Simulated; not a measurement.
# HgTe (NiAs type): testing the settings of Wannier runs

Which of these Wannier inputs for HgTe (NiAs type) end well? Each is run as it stands.

Method: plane waves, PAW; the settings change from run to run, as each input shows.

1 further run of the same task is left out (it didn't finish).

### 1 The system as given

The structure is hexagonal, space group P6_3/mmc (No. 194). Conventional cell: a = 4.234 Å, b = 4.234 Å, c = 7.397 Å, α = 90.00°, β = 90.00°, γ = 120.00°. Around Hg (site symmetry -3m) lie 6 Te at 3.06 Å. Te (site symmetry -6m2) is surrounded by 6 Hg at 3.06 Å.

Structure file:

```xyz
4
Lattice="4.2336 0.0000 0.0000 -2.1168 3.6664 0.0000 0.0000 0.0000 7.3966" Properties=species:S:1:pos:R:3 pbc="T T T"
Hg    0.0000    0.0000    0.0000
Hg    0.0000    0.0000    3.6983
Te    0.0000    2.4443    1.8491
Te    2.1168    1.2221    5.5474
```

The cell was relaxed beforehand with r2SCAN; those runs aren't shown. No run includes spin-orbit coupling, which matters for Hg, Te.

### 2 Input 1

Contents of input.yaml:

```yaml
crystal:
  lattice:
    - [4.2336391942, 0.0, 0.0]
    - [-2.1168195971, 3.6664390926, 0.0]
    - [0.0, 0.0, 7.3965767621]
  atoms:
    - { symbol: Hg, position: [0.0, 0.0, 0.0] }
    - { symbol: Hg, position: [0.0, 0.0, 0.5] }
    - { symbol: Te, position: [0.3333333333, 0.6666666667, 0.25] }
    - { symbol: Te, position: [0.6666666667, 0.3333333333, 0.75] }
kpoints:
  mp_grid: { grid: [6, 6, 4] }
  band_path:
    path:
      - [[0.0, 0.0, 0.0], [0.5, 7.11388344084e-17, 0.0], [0.3333333333333, 0.3333333333333, 0.0], [0.0, 0.0, 0.0], [0.0, 0.0, 0.5], [0.5, 7.11388344084e-17, 0.5], [0.3333333333333, 0.3333333333333, 0.5], [0.0, 0.0, 0.5]]
      - [[0.5, 7.11388344084e-17, 0.5], [0.5, 7.11388344084e-17, 0.0]]
      - [[0.3333333333333, 0.3333333333333, 0.5], [0.3333333333333, 0.3333333333333, 0.0]]
    npoints: 10
hamiltonian:
  xc: pbe
scf:
  occupations: { method: fermi_dirac, width: 0.02 }
  n_extra_bands: 14
output:
  forces: false
  stress: false
  eigenvalues: true
  wannier:
    kmesh: [6, 6, 2]
    projections: [{ species: Hg, l: f }]
    minimise: true
    write_hr: true
    conv_tol: 1.0e-08
    max_iter: 1000
    disentanglement: { window: [1.31, 20.31], frozen_window: [5.31, 12.31] }
```

Started as:

```console
$ dft run input.yaml --threads 4 --pin off --max-ram 3686MiB --backend cpu --events-out ev --progress --plain --runs-dir out
```

Log:

```text
Error: inconsistent input (output.wannier.projections): output.wannier: the Hg pseudopotential carries no l=3 pseudo-atomic shell — pick an l its table provides
```

Wall time 0.14 s (4 threads of AMD EPYC (Zen 3), shared host); peak memory 0.089 GiB.

Diagnosis: Refused before any calculation. F orbitals are asked of an element that binds none here. Fix: project on valence shells.

### 3 Input 2

input.yaml, as its differences from that of step 2:

```diff
@@ -22,3 +22,3 @@
   occupations: { method: fermi_dirac, width: 0.02 }
-  n_extra_bands: 14
+  n_extra_bands: 16
 output:
@@ -29,3 +29,3 @@
     kmesh: [6, 6, 2]
-    projections: [{ species: Hg, l: f }]
+    projections: [{ species: Hg, l: d, shell: 5 }, { species: Te, l: p, shell: 5 }]
     minimise: true
@@ -35 +35,6 @@
     disentanglement: { window: [1.31, 20.31], frozen_window: [5.31, 12.31] }
+    stability_check: false
+  write_density: true
+  write_potential: true
+  elf: true
+  volumetric_format: npy
```

Started as:

```console
$ dft run input.yaml --threads 4 --pin off --max-ram 3686MiB --backend cpu --events-out ev --progress --plain --runs-dir out
```

Log:

```text
Warning: RAYON_NUM_THREADS=4 ignored (pool sized by the plan → 4); use --threads N
scf.n_extra_bands = 16 over 36 filled bands (N_el = 72.0): the run solves 52 bands
Engine: dft, x86_64-unknown-linux-gnu
Pseudopotentials: kind: paw
Pseudopotential: Hg, paw, valence charge 20, recommended cutoff 420 eV (normal), Hg.paw
Pseudopotential: Te, paw, valence charge 16, recommended cutoff 420 eV (normal), Te.paw
Functional definition: PBE
  parameter kappa = 0.804
  parameter beta = 0.06672455060314922
  exchange = pbe_x(kappa = kappa, mu = beta*pi^2/3)
  correlation = pbe_c(beta = beta)
Crystal: 4 atoms, lattice volume = 114.812 Å³
Basis set: ecut = 420 eV, 2251 PW (Γ)
Bands: 52, of which v1, the nominal top of the filled ones, is band 36 counted from 1 (35 counted from 0)
Symmetry: 24 space group operations
Space group: P63/mmc (ITA 194), of the structure as read, at distance tolerance 4.9e-5 Å
k-points: 21 of 144
Non-local potential: Hg, projectors of the file, l = 0: 3, l = 1: 2, l = 2: 2, l = 3: 1
Non-local potential: Te, projectors of the file, l = 0: 2, l = 1: 2, l = 2: 2, l = 3: 2
PAW form: soft (Blöchl's): semilocal exchange-correlation on the pseudo side does not see the compensation charge
PAW one-centre angular grid: Hg, 590 points (default); XC on 64 Gauss nodes
PAW one-centre angular grid: Te, 590 points (default); XC on 64 Gauss nodes
Initial density: superposition of atomic densities (neutral atoms: chi_scale 0, normalization atom), corrected by the library's trained network
Initial wavefunctions: pseudopotential atomic-orbital guess
Functional: x = pbe(κ = 0.804, μ = 0.2195149727645171), c = pbe(β = 0.06672455060314922)
SCF iter   1: F=—  HF=-41586.678217 eV  |F-HF|=—  |Δ(HF+E_count)|=         —  Δρ=1.48e-3  dr2=2.77e-3  ethr=1.77e-3  ⟨swp⟩=6.7  Hψ=4557  notcnv=0  defer=105
preconditioner: auto → LDOS  [insulator: Δε(μ)=0.188 eV  Ē_g=13.448 eV  σ=0.020 eV  W_gap=0.67  n_scr=34 (ndim 8)  ℏωp=20.8 eV  f_vac=0.040  D(μ)=4.00/eV (n_scr^D=34)  ε∞_Penn≈3.4  β→1.0]
SCF iter   2: F=—  HF=-41586.678461 eV  |F-HF|=—  |Δ(HF+E_count)|=   2.43e-4  Δρ=6.32e-4  dr2=4.35e-4  ethr=3.85e-6  ⟨swp⟩=3.5  Hψ=2549  notcnv=0  defer=176
SCF iter   3: F=—  HF=-41586.678499 eV  |F-HF|=—  |Δ(HF+E_count)|=   3.87e-5  Δρ=2.73e-4  dr2=1.06e-4  ethr=6.04e-7  ⟨swp⟩=2.0  Hψ=1629  notcnv=0  defer=176
SCF iter   4: F=—  HF=-41586.678468 eV  |F-HF|=—  |Δ(HF+E_count)|=   3.14e-5  Δρ=1.15e-4  dr2=1.30e-5  ethr=1.48e-7  ⟨swp⟩=2.0  Hψ=1631  notcnv=0  defer=176
SCF iter   5: F=—  HF=-41586.678468 eV  |F-HF|=—  |Δ(HF+E_count)|=   4.09e-7  Δρ=1.73e-5  dr2=3.48e-7  ethr=1.81e-8  ⟨swp⟩=2.0  Hψ=1585  notcnv=0  defer=176
SCF iter   6: F=-41586.678468 eV  HF=-41586.678468 eV  |F-HF|=2.78e-8  |Δ(HF+E_count)|=   1.20e-7  Δρ=4.04e-6  dr2=3.06e-8  ethr=1.39e-10  ⟨swp⟩=12.3  Hψ=5137  notcnv=0
SCF 1 converged in 6 iterations: F = -41586.678468 eV  dr2 = 3.06e-8
NSCF: frozen V_eff on 93 k-points
NSCF: frozen V_eff on 18 k-points
the Wannier pass solved 18 of the 72 points of its mesh, and has the states at the others by symmetry: states obtained by the crystal's operations at points that were solved too leave a residual of 5.83e-13 eV (read by the count's bands and the next), within 8.33e-6 eV
NSCF: frozen V_eff on 18 k-points
the Wannier pass solved 18 of the 72 points of its mesh, and has the states at the others by symmetry: states obtained by the crystal's operations at points that were solved too leave a residual of 5.77e-13 eV (read by the count's bands and the next), within 8.33e-6 eV
SCF converged after 6 iterations
Free energy (F): -41586.678468 eV
Harris-Foulkes:  -41586.678468 eV  (|F-HF|=2.78e-8)
Internal energy: -41586.673702 eV  (E = F + TS)
E sigma→0 (E₀):  -41586.676085 eV
Entropy (-TS):   -0.004766 eV (-1.191 meV/atom)
Fermi energy:    11.017286 eV
--- Per-component energies (eV) ---
  E_band       = -1368.485305
  E_kinetic    = 1567.306273
  E_local      = -8117.072727  (includes V_loc(G=0)·N_el)
  E_nonlocal   = -475.395385
  E_hartree    = 4015.533015
  E_xc         = -688.853102
  E_vxc        = -732.138123  (∫ρ·V_xc dr)
  E_paw        = -29213.316673  (= ΣΔE_a)
  E_vpaw       = -1642.249976  (= ΣTr[D̂ρ^β])
  E_aug_tail   = 0.001476  (compensation charges beyond the density's cutoff)
  E_ewald      = -8674.876579
  E_smearing   = -0.004766  (= −TS)
  E_closure    = 0.000000  (closes the sum)
  Σ components = -41586.678468   (vs F -41586.678468, Δ=0.00e0)
--- Band table (eV; the first three rows and the last of 21) ---
  k-point 0: bands = ["-103.6932", "-103.6931", "-52.1472", "-52.1472", "-52.1471", "-52.1471", "-52.1441", "-52.1416", "-25.7470", "-25.7464", "-25.7419", "-25.7419", "-25.7409", "-25.7409", "-25.7293", "-25.7293", "-25.7291", "-25.7291", "-1.0635", "-0.0038", "3.9191", "3.9556", "3.9556", "4.0587", "4.2986", "4.2986", "4.3431", "4.3431", "4.5120", "4.5120", "5.5137", "9.6558", "9.8511", "10.3497", "10.3497", "11.3076", "11.3076", "13.7565", "15.4837", "16.0428", "16.0428", "17.2145", "17.2145", "18.0526", "18.7050", "18.8609", "19.4269", "19.4306", "19.4306", "20.4002", "20.4002", "24.1665"]
  k-point 1: bands = ["-103.6932", "-103.6931", "-52.1472", "-52.1472", "-52.1471", "-52.1471", "-52.1437", "-52.1420", "-25.7469", "-25.7465", "-25.7417", "-25.7417", "-25.7410", "-25.7410", "-25.7292", "-25.7292", "-25.7291", "-25.7291", "-0.9435", "-0.2104", "4.0057", "4.0057", "4.0862", "4.1077", "4.2514", "4.2514", "4.3624", "4.3624", "4.4780", "4.4780", "5.7281", "8.0598", "10.4963", "10.4963", "11.1744", "11.1744", "11.4243", "13.5954", "15.4578", "16.0996", "16.0996", "16.8150", "16.8150", "16.9675", "19.1761", "19.3941", "20.2366", "20.2366", "20.6411", "20.7407", "20.7407", "22.5390"]
  k-point 2: bands = ["-103.6931", "-103.6931", "-52.1471", "-52.1471", "-52.1471", "-52.1471", "-52.1428", "-52.1428", "-25.7467", "-25.7467", "-25.7414", "-25.7414", "-25.7414", "-25.7414", "-25.7292", "-25.7292", "-25.7292", "-25.7292", "-0.6166", "-0.6166", "4.1292", "4.1292", "4.1292", "4.1292", "4.1854", "4.1854", "4.4137", "4.4137", "4.4137", "4.4137", "6.6077", "6.6077", "10.8418", "10.8418", "10.8418", "10.8418", "12.8027", "12.8027", "15.9162", "15.9162", "16.3325", "16.3325", "16.3325", "16.3325", "19.8541", "19.8541", "21.6436", "21.6436", "21.6737", "21.6737", "21.6737", "21.6737"]
  k-point 20: bands = ["-103.6931", "-103.6931", "-52.1474", "-52.1474", "-52.1474", "-52.1474", "-52.1428", "-52.1428", "-25.7457", "-25.7457", "-25.7418", "-25.7418", "-25.7417", "-25.7417", "-25.7282", "-25.7282", "-25.7280", "-25.7280", "0.1497", "0.1497", "3.9512", "3.9512", "4.3106", "4.3106", "4.3300", "4.3300", "4.4395", "4.4395", "4.8335", "4.8335", "5.9191", "5.9191", "7.6391", "7.6391", "10.6956", "10.6956", "11.7976", "11.7976", "13.9288", "13.9288", "17.4300", "17.4300", "18.8558", "18.8558", "20.5460", "20.5460", "20.5835", "20.5835", "24.0496", "24.0496", "24.7412", "24.7412"]
Wannier search: line search 1 of at most 1000: gauge-dependent spread (as the search counts it) 138.8713178 Å², largest recent change 2.3e1 Å² against conv_tol 1.0e-8 Å², 0 stops escaped
Wannier search: line search 100 of at most 1000: gauge-dependent spread (as the search counts it) 1.6290860 Å², largest recent change 6.1e-7 Å² against conv_tol 1.0e-8 Å², 0 stops escaped
Wannier search: line search 200 of at most 1000: gauge-dependent spread (as the search counts it) 1.6290450 Å², largest recent change 3.8e-7 Å² against conv_tol 1.0e-8 Å², 0 stops escaped
Wannier search: line search 300 of at most 1000: gauge-dependent spread (as the search counts it) 1.6290076 Å², largest recent change 4.7e-7 Å² against conv_tol 1.0e-8 Å², 0 stops escaped
Wannier search: line search 400 of at most 1000: gauge-dependent spread (as the search counts it) 1.6289726 Å², largest recent change 4.4e-7 Å² against conv_tol 1.0e-8 Å², 0 stops escaped
Wannier search: line search 500 of at most 1000: gauge-dependent spread (as the search counts it) 1.6289398 Å², largest recent change 3.1e-7 Å² against conv_tol 1.0e-8 Å², 0 stops escaped
Wannier search: line search 600 of at most 1000: gauge-dependent spread (as the search counts it) 1.6289090 Å², largest recent change 3.9e-7 Å² against conv_tol 1.0e-8 Å², 0 stops escaped
Wannier search: line search 700 of at most 1000: gauge-dependent spread (as the search counts it) 1.6288801 Å², largest recent change 3.6e-7 Å² against conv_tol 1.0e-8 Å², 0 stops escaped
Wannier search: line search 800 of at most 1000: gauge-dependent spread (as the search counts it) 1.6288530 Å², largest recent change 2.5e-7 Å² against conv_tol 1.0e-8 Å², 0 stops escaped
Wannier search: line search 900 of at most 1000: gauge-dependent spread (as the search counts it) 1.6288276 Å², largest recent change 3.2e-7 Å² against conv_tol 1.0e-8 Å², 0 stops escaped
Wannier search: line search 1000 of at most 1000: gauge-dependent spread (as the search counts it) 1.6288038 Å², largest recent change 3.0e-7 Å² against conv_tol 1.0e-8 Å², 0 stops escaped
Error: MLWF gauge products (tight-binding model / AHC scan) refused: spread minimisation did not converge (1000 line searches; its last line searches changed the spread by 3.0e-7 Å² at most; in the .spreads.toml file omega_d_ang2 is 1.641e-2 of an omega_total_ang2 of 3.347e1) — output.wannier.max_iter raises the budget of line searches: a rerun under a larger one that converges, or whose omega_d_ang2 + omega_od_ang2 ends lower by much more than its last changes, shows that the search was still descending; failing that, if its last changes of the spread are small and the .spreads.toml file's omega_d_ang2 is a small part of its omega_total_ang2, the search rests on a plateau: set output.wannier.conv_tol a little above those changes (a looser conv_tol leaves a stop farther from its stationary point); if not, a looser conv_tol would pass a gauge far from the minimum: give the search better projections (output.wannier.projections)
```

It took 35 s on 4 threads of AMD EPYC (Zen 3), shared host; peak memory 0.61 GiB.

The run did not converge. The last message names the cause.

### 4 Summary

| input | settings | ended | fault | time |
| --- | --- | --- | --- | --- |
| 1 | PBE, 14 functions, 6×6×2, window 1.31 to 20.31 eV, frozen 5.31 to 12.31 eV | refused | f orbitals are asked of an element that binds none here | 0.14 s |
| 2 | PBE, 16 functions, 6×6×2, window 1.31 to 20.31 eV, frozen 5.31 to 12.31 eV | not converged | see the message | 35 s |

**Reading.** 1 refused, 1 not converged. No run passed without a fault or warning, so no result is quoted.
